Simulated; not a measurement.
# ZrB2: a trial structure relaxed, part 2 of 2

Where does ZrB2 go from the start given, MoSi2 (C11b) type (I4/mmm, No. 139)?

DFT r2SCAN, scalar-relativistic, plane waves, PAW. The steps go on from the part before.

**4. Relaxing cell and atoms**

input.yaml

```yaml
crystal:
  lattice:
    - [-1.7398391712, 1.7398391712, 3.1577872799]
    - [1.7398391712, -1.7398391712, 3.1577872799]
    - [1.7398391712, 1.7398391712, -3.1577872799]
  atoms:
    - { symbol: Zr, position: [0.0, 0.0, 0.0] }
    - { symbol: B, position: [0.6223560571, 0.6223560571, 0.0] }
    - { symbol: B, position: [0.3776439429, 0.3776439429, 0.0] }
basis:
  ecutwfc: 500
kpoints:
  mp_grid: { grid: [18, 18, 18] }
hamiltonian:
  xc: r2scan
scf:
  occupations: { method: gaussian, width: 0.1 }
output:
  forces: true
  stress: true
  eigenvalues: true
relax:
  adjacent_minimum: "off"
  f_tol: 0.01
  max_steps: 80
  cell: { stress_tol: 0.05 }
```

On the command line:

```bash
$ dft run input.yaml --threads 1 --pin off --max-ram 2560MiB --backend cpu --events-out ev --progress --plain --runs-dir out
```

Log:

```text
Warning: RAYON_NUM_THREADS=1 ignored (pool sized by the plan → 1); use --threads N
Engine: dft, x86_64-unknown-linux-gnu
Pseudopotentials: kind: paw
Pseudopotential: Zr, paw, valence charge 12, recommended cutoff 500 eV (meta_gga), Zr.paw
Pseudopotential: B, paw, valence charge 3, recommended cutoff 500 eV (meta_gga), B.paw
Functional definition: r2SCAN
  parameter k0 = 0.174
  parameter k1 = 0.065
  parameter a1 = 4.9479
  exchange = r2scan_x(k0 = k0, k1 = k1, a1 = a1)
  correlation = r2scan_c
Crystal: 3 atoms, lattice volume = 38.235 Å³
Basis set: ecut = 500 eV, 983 PW (Γ), exchange–correlation on 120×120×120 points (64 copies of the dense FFT grid, shifted against one another)
Bands: 13, of which v1, the nominal top of the filled ones, is band 9 counted from 1 (8 counted from 0)
Symmetry: 16 space group operations
Space group: I4/mmm (ITA 139), of the structure as read, at distance tolerance 3.4e-5 Å
k-points: 480 of 5832
Non-local potential: Zr, projectors of the file, l = 0: 3, l = 1: 2, l = 2: 2, l = 3: 2
Non-local potential: B, projectors of the file, l = 0: 2, l = 1: 2, l = 2: 1
PAW form: soft (Blöchl's): semilocal exchange-correlation on the pseudo side does not see the compensation charge
PAW frozen core: Zr, regenerated for the run's functional (the file was generated under x = pbe(κ = 0.804, μ = 0.2195149727645171), c = pbe(β = 0.06672455060314922))
PAW frozen core: B, regenerated for the run's functional (the file was generated under x = pbe(κ = 0.804, μ = 0.2195149727645171), c = pbe(β = 0.06672455060314922))
PAW one-centre angular grid: Zr, 590 points (default); XC on 160 Gauss nodes
PAW one-centre angular grid: B, 302 points (default); XC on 160 Gauss nodes
Initial density: superposition of atomic densities (neutral atoms: chi_scale 0, normalization atom), corrected by the library's trained network
Initial wavefunctions: pseudopotential atomic-orbital guess
Functional: x = r2scan, c = r2scan; τ floored in thin density (d = 2e-4 eV/Å³)
SCF iter   1: F=—  HF=-4507.981792 eV  |F-HF|=—  |Δ(HF+E_count)|=         —  Δρ=1.30e-2  dr2=1.05e-1  dr2_τ=2.19e-1  ethr=1.77e-3  ⟨swp⟩=5.4  Hψ=33132  notcnv=0
preconditioner: auto → Kerker (q_TF=auto, 2.406 Å⁻¹)  [metal: Δε(μ)=0.001 eV  Ē_g=7.499 eV  σ=0.100 eV  W_gap=0.01  n_scr=10 (ndim 8)  ℏωp=19.0 eV  f_vac=0.000  D(μ)=1.13/eV (n_scr^D=10)]
SCF iter   2: F=—  HF=-4508.013413 eV  |F-HF|=—  |Δ(HF+E_count)|=   3.16e-2  Δρ=7.00e-3  dr2=2.47e-2  dr2_τ=1.16e-3  ethr=5.83e-4  ⟨swp⟩=2.2  Hψ=14363  notcnv=0  defer=13
SCF iter   3: F=—  HF=-4508.011861 eV  |F-HF|=—  |Δ(HF+E_count)|=   1.55e-3  Δρ=1.50e-3  dr2=5.89e-4  dr2_τ=4.46e-5  ethr=1.37e-4  ⟨swp⟩=2.8  Hψ=11835  notcnv=0  defer=13
SCF iter   4: F=—  HF=-4508.012235 eV  |F-HF|=—  |Δ(HF+E_count)|=   3.74e-4  Δρ=4.76e-4  dr2=9.97e-5  dr2_τ=2.18e-6  ethr=3.27e-6  ⟨swp⟩=2.7  Hψ=10461  notcnv=0  defer=13
SCF iter   5: F=—  HF=-4508.012266 eV  |F-HF|=—  |Δ(HF+E_count)|=   3.11e-5  Δρ=7.56e-5  dr2=1.55e-6  dr2_τ=1.13e-7  ethr=5.54e-7  ⟨swp⟩=2.1  Hψ=8868  notcnv=0  defer=13
SCF iter   6: F=—  HF=-4508.012268 eV  |F-HF|=—  |Δ(HF+E_count)|=   2.30e-6  Δρ=2.32e-5  dr2=1.50e-7  dr2_τ=6.96e-9  ethr=5.56e-10  ⟨swp⟩=6.9  Hψ=32172  notcnv=0
SCF iter   7: F=-4508.012268 eV  HF=-4508.012268 eV  |F-HF|=5.39e-9  |Δ(HF+E_count)|=   1.99e-7  Δρ=4.84e-6  dr2=5.99e-9  dr2_τ=4.13e-10  ethr=5.56e-10  ⟨swp⟩=4.7  Hψ=25410  notcnv=0
SCF 1 converged in 7 iterations: F = -4508.012268 eV  dr2 = 5.99e-9
relax step   1: F+E_penalty+E_count = -4508.01226832 eV  Δ(F+E_penalty+E_count) = +0.000e0 eV  max|allowed force component| = 4.346e-2 eV/Å  Δτ_max = 0.0000 Å  P = +0.165 GPa  Ω = 38.235 Å³  (7 SCF iters, dr2 threshold 1.00e-7 eV, accepted)
Crystal: 3 atoms, lattice volume = 38.349 Å³
Initial density: handed on by an earlier stage of this run
Initial wavefunctions: those handed on with the density
iter 1 solved again at ethr=2.76e-6 eV; its pass at ethr=3.10e-3 eV (dr2=4.97e-4 eV) is discarded
SCF iter   1: F=—  HF=-4508.012210 eV  |F-HF|=—  |Δ(HF+E_count)|=         —  Δρ=9.19e-4  dr2=5.05e-4  dr2_τ=2.73e-4  ethr=2.76e-6  ⟨swp⟩=2.3  Hψ=42166  notcnv=0
preconditioner: auto → Kerker (q_TF=auto, 2.405 Å⁻¹)  [metal: Δε(μ)=0.005 eV  Ē_g=7.365 eV  σ=0.100 eV  W_gap=0.03  n_scr=10 (ndim 8)  ℏωp=19.0 eV  f_vac=0.000  D(μ)=1.24/eV (n_scr^D=10)]
SCF iter   2: F=—  HF=-4508.012433 eV  |F-HF|=—  |Δ(HF+E_count)|=   2.22e-4  Δρ=5.02e-4  dr2=1.59e-4  dr2_τ=2.42e-6  ethr=2.76e-6  ⟨swp⟩=2.6  Hψ=10394  notcnv=0
SCF iter   3: F=—  HF=-4508.012386 eV  |F-HF|=—  |Δ(HF+E_count)|=   4.62e-5  Δρ=1.36e-4  dr2=1.22e-5  dr2_τ=2.04e-6  ethr=8.81e-7  ⟨swp⟩=2.0  Hψ=8122  notcnv=0
SCF iter   4: F=—  HF=-4508.012385 eV  |F-HF|=—  |Δ(HF+E_count)|=   1.34e-6  Δρ=6.09e-5  dr2=1.78e-6  dr2_τ=5.76e-8  ethr=6.76e-8  ⟨swp⟩=2.1  Hψ=8677  notcnv=0
SCF iter   5: F=-4508.012386 eV  HF=-4508.012385 eV  |F-HF|=3.68e-8  |Δ(HF+E_count)|=   4.65e-7  Δρ=1.49e-5  dr2=6.09e-8  dr2_τ=4.81e-9  ethr=1.67e-9  ⟨swp⟩=6.1  Hψ=30822  notcnv=0
SCF 2 converged in 5 iterations: F = -4508.012386 eV  dr2 = 6.09e-8
relax step   2: F+E_penalty+E_count = -4508.01238552 eV  Δ(F+E_penalty+E_count) = -1.172e-4 eV  max|allowed force component| = 1.249e-2 eV/Å  Δτ_max = 0.0015 Å  P = -0.186 GPa  Ω = 38.349 Å³  energy of the carried Pulay correction = -4.302e-5 eV  (5 SCF iters, dr2 threshold 3.00e-7 eV, accepted)
Crystal: 3 atoms, lattice volume = 38.284 Å³
iter 1 solved again at ethr=3.01e-7 eV; its pass at ethr=3.10e-3 eV (dr2=5.42e-5 eV) is discarded
SCF iter   1: F=—  HF=-4508.012452 eV  |F-HF|=—  |Δ(HF+E_count)|=         —  Δρ=3.15e-4  dr2=5.52e-5  dr2_τ=5.01e-5  ethr=3.01e-7  ⟨swp⟩=2.0  Hψ=41520  notcnv=0
preconditioner: auto → Kerker (q_TF=auto, 2.406 Å⁻¹)  [metal: Δε(μ)=0.002 eV  Ē_g=7.375 eV  σ=0.100 eV  W_gap=0.01  n_scr=10 (ndim 8)  ℏωp=19.0 eV  f_vac=0.000  D(μ)=1.24/eV (n_scr^D=10)]
SCF iter   2: F=—  HF=-4508.012517 eV  |F-HF|=—  |Δ(HF+E_count)|=   6.53e-5  Δρ=1.61e-4  dr2=1.50e-5  dr2_τ=4.12e-7  ethr=3.01e-7  ⟨swp⟩=2.3  Hψ=10270  notcnv=0
SCF iter   3: F=—  HF=-4508.012513 eV  |F-HF|=—  |Δ(HF+E_count)|=   3.86e-6  Δρ=5.23e-5  dr2=1.68e-6  dr2_τ=2.38e-7  ethr=8.32e-8  ⟨swp⟩=2.5  Hψ=8251  notcnv=0
SCF iter   4: F=-4508.012513 eV  HF=-4508.012513 eV  |F-HF|=1.60e-8  |Δ(HF+E_count)|=   2.93e-7  Δρ=1.69e-5  dr2=1.42e-7  dr2_τ=4.71e-9  ethr=1.67e-9  ⟨swp⟩=5.5  Hψ=30280  notcnv=0
SCF 3 converged in 4 iterations: F = -4508.012513 eV  dr2 = 1.42e-7
relax step   3: F+E_penalty+E_count = -4508.01251299 eV  Δ(F+E_penalty+E_count) = -1.275e-4 eV  max|allowed force component| = 7.794e-3 eV/Å  Δτ_max = 0.0001 Å  P = +0.007 GPa  Ω = 38.284 Å³  energy of the carried Pulay correction = -1.848e-5 eV  (4 SCF iters, dr2 threshold 3.00e-7 eV, accepted)
Initial wavefunctions: pseudopotential atomic-orbital guess (no wavefunctions were taken with the density)
iter 1 solved again at ethr=4.13e-8 eV; its pass at ethr=3.10e-3 eV (dr2=7.44e-6 eV) is discarded
SCF iter   1: F=—  HF=-4508.012538 eV  |F-HF|=—  |Δ(HF+E_count)|=         —  Δρ=1.90e-5  dr2=1.43e-7  dr2_τ=2.95e-8  ethr=4.13e-8  ⟨swp⟩=3.3  Hψ=50644  notcnv=0
preconditioner: auto → Kerker (q_TF=auto, 2.406 Å⁻¹)  [metal: Δε(μ)=0.006 eV  Ē_g=7.375 eV  σ=0.100 eV  W_gap=0.04  n_scr=10 (ndim 8)  ℏωp=19.0 eV  f_vac=0.000  D(μ)=1.24/eV (n_scr^D=10)]
SCF iter   2: F=—  HF=-4508.012538 eV  |F-HF|=—  |Δ(HF+E_count)|=   2.45e-7  Δρ=1.15e-5  dr2=4.84e-8  dr2_τ=4.01e-9  ethr=7.94e-10  ⟨swp⟩=2.2  Hψ=8821  notcnv=0
SCF iter   3: F=—  HF=-4508.012538 eV  |F-HF|=—  |Δ(HF+E_count)|=   7.50e-8  Δρ=3.13e-6  dr2=4.26e-9  dr2_τ=3.26e-10  ethr=2.69e-10  ⟨swp⟩=2.6  Hψ=9727  notcnv=0
SCF iter   4: F=—  HF=-4508.012538 eV  |F-HF|=—  |Δ(HF+E_count)|=   2.68e-9  Δρ=5.71e-7  dr2=9.11e-11  dr2_τ=1.72e-11  ethr=2.37e-11  ⟨swp⟩=2.1  Hψ=8908  notcnv=0
SCF iter   5: F=-4508.012538 eV  HF=-4508.012538 eV  |F-HF|=1.55e-11  |Δ(HF+E_count)|=  2.90e-10  Δρ=1.50e-7  dr2=6.24e-12  dr2_τ=2.53e-13  ethr=1.00e-12  ⟨swp⟩=6.6  Hψ=30786  notcnv=0
SCF 4 converged in 5 iterations: F = -4508.012538 eV  dr2 = 6.24e-12
relax step   4: F+E_penalty+E_count = -4508.01253832 eV  Δ(F+E_penalty+E_count) = -2.532e-5 eV  max|allowed force component| = 7.508e-3 eV/Å  Δτ_max = 0.0000 Å  P = +0.007 GPa  Ω = 38.284 Å³  stress off target by 2.96e-2 GPa  SCF on the basis re-selected at this cell (its energy is not comparable with the rows above)  (5 SCF iters)
basis re-selected at this cell: Δ(F+E_penalty+E_count) = -2.532e-5 eV, ΔP = +0.001 GPa vs the last step (what re-selecting the basis moved, of the pressure what is left beyond the Pulay correction that the steps carried, after the strain that the cell walked since its last selection, with what the two solves' SCF thresholds leave and, on support functions, any second-order correction that the steps lacked; it is no measure of the basis error at this ecutwfc). This SCF's stress stands 2.96e-2 GPa from its target on what of the cell is left free (relax.cell.stress_tol is 5.00e-2 GPa) and its largest allowed force component is 7.51e-3 eV/Å (relax.f_tol is 1.00e-2 eV/Å): within both
SCF converged after 5 iterations
Free energy (F): -4508.012538 eV
Harris-Foulkes:  -4508.012538 eV  (|F-HF|=1.55e-11)
Internal energy: -4508.006322 eV  (E = F + TS)
E sigma→0 (E₀):  -4508.009430 eV
Entropy (-TS):   -0.006216 eV (-2.072 meV/atom)
Fermi energy:    11.448328 eV
--- Per-component energies (eV) ---
  E_band       = -100.156536
  E_kinetic    = 425.199548
  E_local      = -705.083871  (includes V_loc(G=0)·N_el)
  E_nonlocal   = 102.327630
  E_hartree    = 219.324047
  E_xc         = -217.318713
  E_vxc        = -291.498341  (∫ρ·V_xc dr)
  E_paw        = -3130.571574  (= ΣΔE_a)
  E_vpaw       = -85.820855  (= ΣTr[D̂ρ^β])
  E_aug_tail   = 0.000005  (compensation charges beyond the density's cutoff)
  E_vtau       = 16.071272  (kinetic-family band-sum trace: ∫τ·v_τ [+ j·A + Jᵃ·Aᵃ] dr)
  E_ewald      = -1201.681769
  E_core_change = -0.201626  (= ΣΔE_core)
  E_smearing   = -0.006216  (= −TS)
  E_closure    = 0.000000  (closes the sum)
  Σ components = -4508.012538   (vs F -4508.012538, Δ=0.00e0)
--- Forces (eV/Å), atoms counted from 1 ---
  atom   1  Zr     0.00000000     0.00000000     0.00000000
  atom   2  B      0.00000000     0.00000000     0.00750788
  atom   3  B     -0.00000000    -0.00000000    -0.00750788
  max |Σ_I F_I| component: 1.58e-30 eV/Å
--- Stress (GPa, compression-positive) ---
       -0.003599      -0.000000      -0.000000
       -0.000000      -0.003599      -0.000000
        0.000000       0.000000       0.029557
  P = ⅓ Tr σ = 0.0075 GPa (0.075 kbar)
--- Band table (eV; the first three rows and the last of 480) ---
  k-point 0: bands = ["-38.7272", "-15.9867", "-15.9652", "-15.9652", "0.3308", "7.2065", "11.1912", "11.1912", "11.5561", "11.9236", "12.5875", "12.5875", "14.1942"]
  k-point 1: bands = ["-38.7258", "-15.9879", "-15.9756", "-15.9720", "0.4120", "7.2527", "10.7819", "11.0613", "11.3351", "11.7826", "12.4699", "12.9352", "14.7785"]
  k-point 2: bands = ["-38.7219", "-16.0048", "-15.9915", "-15.9913", "0.6439", "7.3748", "10.2696", "10.5768", "10.7162", "11.0085", "13.3873", "13.6276", "15.3432"]
  k-point 479: bands = ["-38.7139", "-16.1837", "-16.0041", "-16.0041", "1.7239", "5.6961", "10.5594", "10.7979", "10.7979", "11.6747", "14.6398", "15.1247", "15.1247"]
--- Relaxed structure (3 steps of the walk, 3 accepted, 1 SCFs on fresh bases) ---
  F+E_penalty+E_count = -4508.01253832 eV   max|allowed force component| = 7.508e-3 eV/Å   (the final SCF, on the basis selected at the relaxed cell)
  cell:  # Å, volume = 38.2838 Å³
    - [-1.7421524525890177, 1.7421524525890177, 3.153423060246009]
    - [1.7421524525890177, -1.7421524525890177, 3.153423060246009]
    - [1.7421524525890177, 1.7421524525890177, -3.153423060246009]
  atoms:
    - { symbol: Zr, position: [2.8827047042797524e-36, -5.996025784901886e-35, -5.70775531447391e-35] }
    - { symbol: B, position: [0.6225811489506672, 0.6225811489506672, 1.9105853955474882e-35] }
    - { symbol: B, position: [0.37741885104933254, 0.37741885104933254, 2.4209459166334014e-35] }
```

Wall time 4.2 min (1 thread of an x86-64 CPU, shared host); peak memory 0.74 GiB.

Relaxation path:

```csv
step,E - E(step 1) (eV/cell),largest force component (eV/Å),pressure (GPa),volume (Å³)
1,0.0000,0.0435,0.16,38.23
2,-0.0001,0.0125,-0.19,38.35
3,-0.0002,0.0078,0.01,38.28
4,-0.0003,0.0075,0.01,38.28
```

Step 1 is the start. Step 4 repeats the geometry before it on a plane-wave basis chosen anew for that cell, so its energy need not be comparable with the rows above.

Lengths and angles in the start's conventional setting:

|  | before | after | change |
| --- | --- | --- | --- |
| a (Å) | 3.480 | 3.484 | +0.1 % |
| b (Å) | 3.480 | 3.484 | +0.1 % |
| c (Å) | 6.316 | 6.307 | -0.1 % |
| volume (Å³/atom) | 12.74 | 12.76 | +0.1 % |
| shortest distance (Å) | 1.545 | 1.546 | 0.0 % |
| space group (0.01 Å) | I4/mmm | I4/mmm | same |

The run keeps the 16 symmetry operations of the start, so it could not have lowered the symmetry.

**5. Results**

This closing draws on all 2 parts. Changes of volume or cell count from the first structure of part 1.

Formation energies count from the elements, computed with the same settings in runs not shown here.

```
                          quantity                                                                      value
               cell (conventional)  a = 3.484 Å, b = 3.484 Å, c = 6.307 Å, α = 90.00°, β = 90.00°, γ = 90.00°
                       space group                                                           I4/mmm (No. 139)
                            volume                                                              12.76 Å³/atom
                   gap on the mesh                                                               none (metal)
formation energy from the elements                                                             +0.040 eV/atom
```

The space group stayed I4/mmm, and from the first guess the volume went from 10.11 to 12.76 Å³/atom. The formation energy of +0.04 eV/atom is positive, so the elements lie lower than this structure; another structure of the compound can lie lower.
